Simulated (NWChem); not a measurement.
Species: C₅H₁₂; SMILES CCC(C)C

Program: NWChem. Pople sets run with spherical d functions. B3LYP is NWChem's, with the RPA form of VWN correlation. Each level has its own optimisation; frequencies are unscaled. Brackets give each atom's bonded neighbours. One conformer.

| level | r C–C [C(CCHH)–C(CHHH)] (Å) | r C–C [C(CCCH)–C(CCHH)] (Å) | r C–H [C(CCHH)–H(C)] (Å) | r C–C [C(CCCH)–C(CHHH)] (Å) | highest harmonic frequency (cm⁻¹) | lowest (cm⁻¹) | zero-point energy (kcal/mol) | dipole (D) |
|---|---|---|---|---|---|---|---|---|
| Hartree-Fock/STO-3G | 1.542 | 1.554 | 1.089 | 1.546 | 3763 | 87 | 120.7 | 0.06 |
| Hartree-Fock/3-21G | 1.542 | 1.547 | 1.086 | 1.541 | 3274 | 92 | 107.9 | 0.07 |
| Hartree-Fock/6-31G* | 1.531 | 1.540 | 1.088 | 1.532 | 3273 | 92 | 107.6 | 0.11 |
| B3LYP/6-31G* | 1.535 | 1.546 | 1.099 | 1.537 | 3119 | 93 | 101.2 | 0.09 |
| LDA (Slater exchange, VWN5)/def2-SVP | 1.513 | 1.526 | 1.115 | 1.516 | 3061 | 88 | 96.9 | 0.08 |
| PBE/def2-SVP | 1.532 | 1.547 | 1.113 | 1.536 | 3058 | 92 | 97.5 | 0.08 |
| BLYP/def2-SVP | 1.543 | 1.558 | 1.112 | 1.546 | 3029 | 91 | 97.2 | 0.08 |
| PBE0/def2-SVP | 1.523 | 1.536 | 1.104 | 1.526 | 3149 | 92 | 100.6 | 0.08 |
